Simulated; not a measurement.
Working through a rigid scan of one bond length of CH₆AlClSi, SMILES [CH3][Al]([SiH3])[Cl]

Program: an electronic-structure code through its Python package.

Contents of `ch6alclsi.xyz`:
```text
10

C    -0.72440    1.50850   -0.74450
Al   -0.51060   -0.40270   -0.48280
Si    1.06350   -1.15780    1.05890
Cl   -1.63700   -1.84270   -1.63500
H     0.17940    2.00220   -1.12000
H    -1.08130    2.03700    0.19980
H    -1.53480    1.71750   -1.51540
H     1.13910   -2.61260    1.08350
H     0.76130   -0.63460    2.45260
H     2.42790   -0.66590    0.70580
```

Notebook, run cell by cell (the value of a cell's last expression is shown):

**Cell 1**
```python
import dft as az
import matplotlib.pyplot as plt
import numpy as np
```

**Cell 2**
```python
mol = az.Crystal.molecule_from_extxyz('ch6alclsi.xyz')
```

**Cell 3**
```python
symbols = [site.symbol for site in mol.cartesian_sites]
start = np.array([site.position_ang for site in mol.cartesian_sites])
axis = (start[0] - start[1]) / np.linalg.norm(start[0] - start[1])
moving = [0, 4, 5, 6]
lengths, energies = [1.708, 1.786, 1.863, 1.941, 2.018, 2.096, 2.174, 2.29], []
for length in lengths:
    xyz = start.copy()
    xyz[moving] += (length - np.linalg.norm(start[0] - start[1])) * axis
    point = az.Crystal.molecule()
    for symbol, place in zip(symbols, xyz):
        point = point.atom(symbol, place.tolist())
    setup = point.calculation().basis(gaussian='cc-pVDZ').functional('hf')
    r = setup.run(threads=1, pin='off').report
    energies.append(r['free_energy_ev'])
    print(f'r = {length:6.3f} A  E = {energies[-1]:.5f} eV  <S^2> = {abs(r["mean_field"]["state"]["spin_squared"]):.3f}')
```
Output:
```text
r =  1.708 A  E = -28075.50195 eV  <S^2> = 0.000
r =  1.786 A  E = -28075.92259 eV  <S^2> = 0.000
r =  1.863 A  E = -28076.15021 eV  <S^2> = 0.000
r =  1.941 A  E = -28076.24054 eV  <S^2> = 0.000
r =  2.018 A  E = -28076.22765 eV  <S^2> = 0.000
r =  2.096 A  E = -28076.13893 eV  <S^2> = 0.000
r =  2.174 A  E = -28075.99495 eV  <S^2> = 0.000
r =  2.290 A  E = -28075.71169 eV  <S^2> = 0.000
```

**Cell 4**
```python
fit = np.polynomial.Polynomial.fit(lengths, np.array(energies) - min(energies), 4).convert()
roots = [r.real for r in fit.deriv().roots() if abs(r.imag) < 1e-9 and fit.deriv(2)(r.real) > 0]
r_e = min(roots, key=lambda r: abs(r - lengths[int(np.argmin(energies))]))
print(f'minimum of the fit at {r_e:.4f} A, force constant {fit.deriv(2)(r_e):.2f} eV/A^2')
plt.figure(figsize=(4.5, 3))
plt.plot(lengths, np.array(energies) - min(energies), 'o-')
plt.xlabel('bond length (A)')
plt.ylabel('E - E(min) (eV)')
plt.tight_layout()
plt.savefig('scan.png', dpi=100)
```
Output:
```text
minimum of the fit at 1.9664 A, force constant 15.39 eV/A^2
```

Total energies depend on the basis set; only differences at equal settings carry meaning. The rest of the molecule is held rigid at a force-field or estimated start geometry, and the basis set is modest; single-reference methods fail as a bond breaks. Hartree-Fock leaves correlation out, so bond, atomisation and ionisation energies come out well too low. The orbitals are restricted, so S² is zero by construction. Finished in 12 s on 1 thread of Intel(R) Xeon(R) Platinum 8375C CPU @ 2.90GHz (Ice Lake) (shared host), peak memory 0.28 GiB.
